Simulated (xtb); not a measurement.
# CH6GeOSi (SMILES [CH3][Ge][O][SiH3]) at GFN2-xTB

Wanted: a structure relaxation of CH6GeOSi. 

The results are computed with xtb 6.7.1.

1 further run of the same task is left out (set aside as unsound or not needed).

**1. The system as given**

CH6GeOSi has 10 atoms, charge 0, and is taken as a singlet. As SMILES, `[CH3][Ge][O][SiH3]`. All atoms were displaced at random from a relaxed shape. The run starts from this shape.

Bond lengths: C1–Ge2 1.998 Å, Ge2–O3 1.794 Å, O3–Si4 1.612 Å, C1–H5 1.168 Å, C1–H6 1.071 Å, C1–H7 1.160 Å, Si4–H8 1.423 Å, Si4–H9 1.460 Å, Si4–H10 1.465 Å. Some angles: C1–Ge2–O3 101.7°, Ge2–O3–Si4 159.5°, Ge2–C1–H5 107.1°, Ge2–C1–H6 116.6°, Ge2–C1–H7 109.8°, O3–Si4–H8 104.9°, O3–Si4–H9 106.3°, O3–Si4–H10 110.0°, H5–C1–H6 110.1°, H5–C1–H7 98.6°.

**2. A structure relaxation at GFN2-xTB**

Input file .CHRG:

```
0
```

Input file .UHF:

```
0
```

Input file input.inp:

```
$opt
   hessian=lindh
$end
```

Input file start.xyz:

```xyz
10

C      0.35749     1.59494    -1.19088
Ge     1.46468     1.14932     0.41178
O      0.66428    -0.34366     1.00337
Si    -0.37364    -1.57494     1.07064
H      0.38254     0.66394    -1.89574
H      0.63322     2.47568    -1.73518
H     -0.76736     1.56900    -0.91066
H      0.30383    -2.66015     0.44689
H     -0.73358    -1.73116     2.47714
H     -1.57936    -1.25637     0.30194
```

Run with:

```console
$ xtb start.xyz --gfn 2 -I input.inp -o normal > xtb.out
```

Log:

```text
* xtb version 6.7.1
   ID    Z sym.   atoms
    1    6 C      1
    2   32 Ge     2
    3    8 O      3
    4   14 Si     4
    5    1 H      5-10

           -------------------------------------------------
          |                Calculation Setup                |
           -------------------------------------------------

          program call               : xtb start.xyz --gfn 2 -I input.inp -o normal
          coordinate file            : start.xyz
          omp threads                :                     1

           -------------------------------------------------
          |                 G F N 2 - x T B                 |
           -------------------------------------------------

      * Hamiltonian:
        H0-scaling (s, p, d)           1.850000    2.230000    2.230000
        zeta-weighting                 0.500000
      * Dispersion:
        s8                             2.700000
        a1                             0.520000
        a2                             5.000000
        s9                             5.000000
      * Repulsion:
        kExp                           1.500000    1.000000
        rExp                           1.000000
      * Coulomb:
        alpha                          2.000000
        third order                    shell-resolved
        anisotropic                    true
        a3                             3.000000
        a5                             4.000000
        cn-shift                       1.200000
        cn-exp                         4.000000
        max-rad                        5.000000

          ...................................................
          :                      SETUP                      :
          :.................................................:
          :  # basis functions                  34          :
          :  # atomic orbitals                  32          :
          :  # shells                           16          :
          :  # electrons                        24          :
          :  max. iterations                   250          :
          :  Hamiltonian                  GFN2-xTB          :
          :  restarted?                      false          :
          :  GBSA solvation                  false          :
          :  PC potential                    false          :
          :  electronic temp.          300.0000000     K    :
          :  accuracy                    1.0000000          :
          :  -> integral cutoff          0.2500000E+02      :
          :  -> integral neglect         0.1000000E-07      :
          :  -> SCF convergence          0.1000000E-05 Eh   :
          :  -> wf. convergence          0.1000000E-03 e    :
          :  Broyden damping             0.4000000          :
          :  net charge                          0          :
          :  unpaired electrons                  0          :
          ...................................................

 iter      E             dE          RMSdq      gap      omega  full diag
   1    -12.7930370 -0.127930E+02  0.144E+01    1.94       0.0  T
   2    -12.9298722 -0.136835E+00  0.719E+00    4.14       1.0  T
   3    -13.0877451 -0.157873E+00  0.581E+00    2.84       1.0  T
[... 9 lines of this table left out ...]
  13    -13.1019557 -0.119793E-08  0.150E-04    3.28     210.4  T

   *** convergence criteria satisfied after 13 iterations ***

         #    Occupation            Energy/Eh            Energy/eV
      -------------------------------------------------------------
         1        2.0000           -0.7323407             -19.9280
       ...           ...                  ...                  ...
         6        2.0000           -0.4664436             -12.6926
         7        2.0000           -0.4659827             -12.6800
         8        2.0000           -0.4548028             -12.3758
[... 8 lines of this table left out ...]
        17                         -0.1003783              -2.7314
       ...                                ...                  ...
        32                          0.9240680              25.1452
      -------------------------------------------------------------
                  HL-Gap            0.1204222 Eh            3.2769 eV
             Fermi-level           -0.3063970 Eh           -8.3375 eV

 SCC (total)                   0 d,  0 h,  0 min,  0.010 sec
 SCC setup                      ...        0 min,  0.000 sec (  1.306%)
 Dispersion                     ...        0 min,  0.000 sec (  0.598%)
 classical contributions        ...        0 min,  0.000 sec (  0.210%)
 integral evaluation            ...        0 min,  0.002 sec ( 18.598%)
 iterations                     ...        0 min,  0.005 sec ( 48.694%)
 molecular gradient             ...        0 min,  0.003 sec ( 29.176%)
 printout                       ...        0 min,  0.000 sec (  1.249%)

[... 3 lines left out ...]
         :: total energy             -13.008451085081 Eh    ::
[... 39 lines left out ...]
          :   energy convergence         0.5000000E-05 Eh   :
          :   grad. convergence          0.1000000E-02 Eh/α :
[... 26 lines left out ...]
 * total energy  :   -13.0084511 Eh     change       -0.5648459E-10 Eh
[... 16 lines left out ...]
 * total energy  :   -13.0159484 Eh     change       -0.7497328E-02 Eh
[... 16 lines left out ...]
 * total energy  :   -13.0170713 Eh     change       -0.1122879E-02 Eh
[... 16 lines left out ...]
 * total energy  :   -13.0172675 Eh     change       -0.1961752E-03 Eh
[... 16 lines left out ...]
 * total energy  :   -13.0173103 Eh     change       -0.4285262E-04 Eh
[... 16 lines left out ...]
 * total energy  :   -13.0173380 Eh     change       -0.2763015E-04 Eh
[... 18 lines left out ...]
 * total energy  :   -13.0173456 Eh     change       -0.7652731E-05 Eh
[... 18 lines left out ...]
 * total energy  :   -13.0173487 Eh     change       -0.3048706E-05 Eh
[... 4 lines left out ...]
   *** GEOMETRY OPTIMIZATION CONVERGED AFTER 8 ITERATIONS ***
[... 2 lines left out ...]
 total energy gain   :        -0.0088976 Eh       -5.5833 kcal/mol
[... 15 lines left out ...]
 final structure:
[... 32 lines left out ...]
          |                Final Singlepoint                |
[... 18 lines left out ...]
          :  -> SCF convergence          0.1000000E-05 Eh   :
          :  -> wf. convergence          0.1000000E-03 e    :
[... 10 lines left out ...]
   *** convergence criteria satisfied after 3 iterations ***
[... 16 lines left out ...]
 SCC (total)                   0 d,  0 h,  0 min,  0.004 sec
 SCC setup                      ...        0 min,  0.000 sec (  1.214%)
 Dispersion                     ...        0 min,  0.000 sec (  0.581%)
 classical contributions        ...        0 min,  0.000 sec (  0.197%)
 integral evaluation            ...        0 min,  0.001 sec ( 20.525%)
 iterations                     ...        0 min,  0.001 sec ( 24.169%)
 molecular gradient             ...        0 min,  0.002 sec ( 50.171%)
 printout                       ...        0 min,  0.000 sec (  2.922%)

         :::::::::::::::::::::::::::::::::::::::::::::::::::::
         ::                     SUMMARY                     ::
         :::::::::::::::::::::::::::::::::::::::::::::::::::::
         :: total energy             -13.017348651498 Eh    ::
         :: gradient norm              0.000408096724 Eh/a0 ::
         :: HOMO-LUMO gap              3.167860172729 eV    ::
         ::.................................................::
         :: SCC energy               -13.116707578094 Eh    ::
         :: -> isotropic ES            0.025648516802 Eh    ::
         :: -> anisotropic ES          0.003107707105 Eh    ::
         :: -> anisotropic XC          0.002563602448 Eh    ::
         :: -> dispersion             -0.006247962477 Eh    ::
         :: repulsion energy           0.099358926596 Eh    ::
         :: add. restraining           0.000000000000 Eh    ::
         :: total charge               0.000000000000 e     ::
         :::::::::::::::::::::::::::::::::::::::::::::::::::::

           -------------------------------------------------
          |                Property Printout                |
           -------------------------------------------------

    * Orbital Energies and Occupations

         #    Occupation            Energy/Eh            Energy/eV
      -------------------------------------------------------------
         1        2.0000           -0.7331065             -19.9488
         2        2.0000           -0.6573380             -17.8871
         3        2.0000           -0.5822240             -15.8431
[... 19 lines of this table left out ...]
        23                          0.1446445               3.9360
       ...                                ...                  ...
        32                          0.8802527              23.9529
      -------------------------------------------------------------
                  HL-Gap            0.1164167 Eh            3.1679 eV
             Fermi-level           -0.3053810 Eh           -8.3098 eV

     #   Z          covCN         q      C6AA      α(0)
     1   6 C        3.640    -0.206    24.997     7.190
     2  32 Ge       1.674     0.336   248.313    32.954
     3   8 O        1.549    -0.459    22.097     6.342
[... 6 lines of this table left out ...]
    10   1 H        0.918    -0.102     5.626     3.710

 Mol. C6AA /au·bohr⁶  :       2173.599856
 Mol. C8AA /au·bohr⁸  :     103037.953161
 Mol. α(0) /au        :         84.065532

Wiberg/Mayer (AO) data.
largest (>0.10) Wiberg bond orders for each atom

 ---------------------------------------------------------------------------
     #   Z sym  total        # sym  WBO       # sym  WBO       # sym  WBO
 ---------------------------------------------------------------------------
     1   6 C    3.948 --     2 Ge   1.059     6 H    0.963     7 H    0.948
                             5 H    0.948
     2  32 Ge   2.418 --     3 O    1.147     1 C    1.059
     3   8 O    2.354 --     2 Ge   1.147     4 Si   1.100
     4  14 Si   3.853 --     3 O    1.100    10 H    0.892     8 H    0.890
                             9 H    0.889
     5   1 H    0.998 --     1 C    0.948
     6   1 H    0.999 --     1 C    0.963
     7   1 H    0.998 --     1 C    0.948
     8   1 H    0.990 --     4 Si   0.890
     9   1 H    0.990 --     4 Si   0.889
    10   1 H    0.990 --     4 Si   0.892
 ---------------------------------------------------------------------------

Topologies differ in total number of bonds
Writing topology from bond orders to xtbtopo.mol

molecular dipole:
                 x           y           z       tot (Debye)
 q only:        0.259       0.346      -0.053
   full:        0.196       0.467      -0.243       1.427
molecular quadrupole (traceless):
                xx          xy          yy          xz          yz          zz
 q only:        1.451       3.464       1.311      -0.192       1.108      -2.761
  q+dip:        1.094       1.145      -0.122       0.251       1.174      -0.972
   full:        0.855       1.381       1.377      -1.850       1.480      -2.232

           -------------------------------------------------
          |                Geometry Summary                 |
           -------------------------------------------------

      molecular mass/u    :      134.7708342
   center of mass at/Å    :        0.8105719       0.3935935       0.4620208
  moments of inertia/u·Å² :        0.6631395E+02   0.2838540E+03   0.3410807E+03
rotational constants/cm⁻¹ :        0.2542094E+00   0.5938838E-01   0.4942418E-01

 * 8 selected distances

     #   Z          #   Z                                           value/Å
     2  32 Ge       3   8 O                                       1.7730478 (max)
     3   8 O        4  14 Si                                      1.6204720
     1   6 C        5   1 H                                       1.0905826
     1   6 C        6   1 H                                       1.0897892 (min)
     1   6 C        7   1 H                                       1.0904924
     4  14 Si       8   1 H                                       1.4635256
     4  14 Si       9   1 H                                       1.4631041
     4  14 Si      10   1 H                                       1.4657951

 * 4 distinct bonds (by element types)

   Z      Z             #   av. dist./Å        max./Å        min./Å
   1 H    6 C           3     1.0902881     1.0905826     1.0897892
   1 H   14 Si          3     1.4641416     1.4657951     1.4631041
   8 O   14 Si          1     1.6204720     1.6204720     1.6204720
   8 O   32 Ge          1     1.7730478     1.7730478     1.7730478

optimized geometry written to: xtbopt.xyz

           -------------------------------------------------
          | TOTAL ENERGY              -13.017348651498 Eh   |
          | GRADIENT NORM               0.000408096724 Eh/α |
          | HOMO-LUMO GAP               3.167860172729 eV   |
           -------------------------------------------------

------------------------------------------------------------------------
------------------------------------------------------------------------
 total:
 * wall-time:     0 d,  0 h,  0 min,  0.092 sec
 *  cpu-time:     0 d,  0 h,  0 min,  0.092 sec
 * ratio c/w:     0.998 speedup
 SCF:
 * wall-time:     0 d,  0 h,  0 min,  0.010 sec
 *  cpu-time:     0 d,  0 h,  0 min,  0.010 sec
 * ratio c/w:     0.992 speedup
 ANC optimizer:
 * wall-time:     0 d,  0 h,  0 min,  0.066 sec
 *  cpu-time:     0 d,  0 h,  0 min,  0.066 sec
 * ratio c/w:     0.999 speedup
```

Standard error:

```text
normal termination of xtb
```

It also wrote xtbopt.xyz:

```text
10
 energy: -13.017348651498 gnorm: 0.000408096724 xtb: 6.7.1
C            0.31540177503250        1.52278599053838       -1.19794072722138
Ge           1.47898550413365        1.16136402243701        0.45082441686035
O            0.66271579107783       -0.31730640309617        0.99020885302362
Si          -0.38567737297280       -1.55166261719360        1.04647314652747
H            0.39632166934321        0.69242300017891       -1.90030770096041
H            0.60124326542608        2.43720340547642       -1.71734009717765
H           -0.73194169226157        1.60874384151725       -0.90663953987140
H            0.30806846027014       -2.70539698308212        0.47243433257930
H           -0.70116417669950       -1.73014463626057        2.46396577279456
H           -1.59185322334955       -1.23140962051549        0.27762154344554
```

Wall time 0.12 s (1 thread of Intel Xeon at 2.70GHz, shared host).

Steps, from the record of the run:

```csv
step,energy from the first frame kept (eV)
0,0.0000
1,-0.2040
2,-0.2346
3,-0.2399
4,-0.2411
5,-0.2418
6,-0.2420
7,-0.2421
```

After the run. Bond lengths: C1–Ge2 2.050 Å, Ge2–O3 1.773 Å, O3–Si4 1.620 Å, C1–H5 1.091 Å, C1–H6 1.090 Å, C1–H7 1.090 Å, Si4–H8 1.464 Å, Si4–H9 1.463 Å, Si4–H10 1.466 Å. Some angles: C1–Ge2–O3 97.5°, Ge2–O3–Si4 160.7°, Ge2–C1–H5 110.0°, Ge2–C1–H6 112.5°, Ge2–C1–H7 110.1°, O3–Si4–H8 106.3°, O3–Si4–H9 105.4°, O3–Si4–H10 110.3°, H5–C1–H6 108.2°, H5–C1–H7 107.7°.

**3. Results**

Level: GFN2-xTB.

| quantity | value |
| --- | --- |
| total energy at the end | -13.01735 Eh |
| dipole moment | 1.43 D |
| HOMO energy | -9.89 eV |
| LUMO energy | -6.73 eV |
| HOMO–LUMO gap | 3.17 eV |
| dispersion energy | -16.40 kJ/mol |
| mean polarisability (D4 model) | 84.1 bohr³ |

**Reading.** At the final geometry: Bond lengths: C1–Ge2 2.050 Å, Ge2–O3 1.773 Å, O3–Si4 1.620 Å, C1–H5 1.091 Å, C1–H6 1.090 Å, C1–H7 1.090 Å, Si4–H8 1.464 Å, Si4–H9 1.463 Å, Si4–H10 1.466 Å. Some angles: C1–Ge2–O3 97.5°, Ge2–O3–Si4 160.7°, Ge2–C1–H5 110.0°, Ge2–C1–H6 112.5°, Ge2–C1–H7 110.1°, O3–Si4–H8 106.3°, O3–Si4–H9 105.4°, O3–Si4–H10 110.3°, H5–C1–H6 108.2°, H5–C1–H7 107.7°. The optimisation took 8 steps and changed the energy by -0.242 eV. Mulliken charges run from -0.46 on O3 to +0.51 on Si4.
